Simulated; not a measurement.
# FePO4: the cost of one run

Computed with an electronic-structure code (DFT PBE+U (U_eff = 4 eV on Fe 3d), scalar-relativistic, plane waves, PAW, unless a step's input says otherwise).

## (1) The structure to begin with

The structure is trigonal, space group P3_121 (No. 152). The conventional cell has a = 5.185 Å, b = 5.185 Å, c = 11.523 Å, α = 90.00°, β = 90.00°, γ = 120.00°. Fe (site symmetry 2) has 4 O at 1.88 to 1.89 Å as nearest neighbours. Around P (site symmetry 2) lie 4 O at 1.55 Å. Around O (site symmetry 1) lie 1 P at 1.55 Å and 1 Fe at 1.88 Å. O (site symmetry 1) is surrounded by 1 P at 1.55 Å and 1 Fe at 1.89 Å.

As a file:

```
CELL_PARAMETERS angstrom
5.18489 0.00000 0.00000
-2.59244 4.49024 0.00000
0.00000 0.00000 11.52275
ATOMIC_POSITIONS crystal
Fe 0.46475 0.00000 0.33333
Fe 0.00000 0.46475 0.66667
Fe 0.53525 0.53525 0.00000
P 0.46517 0.00000 0.83333
P 0.00000 0.46517 0.16667
P 0.53483 0.53483 0.50000
O 0.41712 0.30544 0.39954
O 0.69456 0.11168 0.73287
O 0.88832 0.58288 0.06621
O 0.30544 0.41712 0.60046
O 0.11168 0.69456 0.26713
O 0.58288 0.88832 0.93379
O 0.41604 0.25332 0.87864
O 0.74668 0.16272 0.21197
O 0.83728 0.58396 0.54531
O 0.25332 0.41604 0.12136
O 0.16272 0.74668 0.78803
O 0.58396 0.83728 0.45469
```

This cell comes from an earlier session at PBE+U (U_eff = 4 eV on Fe 3d): 14.904 Å³/atom at -0.01 GPa, on a 4×4×2 mesh.

## (2) Coarse mesh, to find the state of the open shells

Input file input.yaml:

```yaml
crystal:
  lattice:
    - [5.1848865601, 0.0, 0.0]
    - [-2.5924432801, 4.4902434768, 0.0]
    - [0.0, 0.0, 11.5227471902]
  atoms:
    - { symbol: Fe, position: [0.4647483757, 0.0, 0.3333333333], spin: 5.0 }
    - { symbol: Fe, position: [0.0, 0.4647483757, 0.6666666667], spin: 5.0 }
    - { symbol: Fe, position: [0.5352516243, 0.5352516243, 0.0], spin: -5.0 }
    - { symbol: P, position: [0.4651711814, 0.0, 0.8333333333] }
    - { symbol: P, position: [0.0, 0.4651711814, 0.1666666667] }
    - { symbol: P, position: [0.5348288186, 0.5348288186, 0.5] }
    - { symbol: O, position: [0.4171217222, 0.3054387862, 0.3995411923] }
    - { symbol: O, position: [0.6945612138, 0.111682936, 0.7328745256] }
    - { symbol: O, position: [0.888317064, 0.5828782778, 0.066207859] }
    - { symbol: O, position: [0.3054387862, 0.4171217222, 0.6004588077] }
    - { symbol: O, position: [0.111682936, 0.6945612138, 0.2671254744] }
    - { symbol: O, position: [0.5828782778, 0.888317064, 0.933792141] }
    - { symbol: O, position: [0.4160381118, 0.2533199452, 0.8786391113] }
    - { symbol: O, position: [0.7466800548, 0.1627181666, 0.2119724446] }
    - { symbol: O, position: [0.8372818334, 0.5839618882, 0.5453057779] }
    - { symbol: O, position: [0.2533199452, 0.4160381118, 0.1213608887] }
    - { symbol: O, position: [0.1627181666, 0.7466800548, 0.7880275554] }
    - { symbol: O, position: [0.5839618882, 0.8372818334, 0.4546942221] }
basis:
  ecutwfc: 420
  ecutrho_ratio: 4
kpoints:
  mp_grid: { grid: [3, 3, 2] }
hamiltonian:
  xc: pbe
  hubbard: { sites: [{ species: Fe, l: d, u_eff: 4.0 }] }
scf:
  occupations: { method: gaussian, width: 0.05 }
output:
  forces: true
  stress: true
  eigenvalues: true
  populations: true
  hubbard: { sites: [{ species: Fe, l: d }] }
magnetization:
  spin_polarized: true
```

Launch:

```console
> dft run input.yaml --threads 8 --pin off --max-ram 22528MiB --backend cpu --events-out ev --progress --plain --runs-dir out
```

Q: Estimate wall time and peak memory on 8 threads of Intel Xeon at 2.50GHz (Skylake/Cascade Lake), shared host.

About 30 s, with a peak of 1.4 GiB.
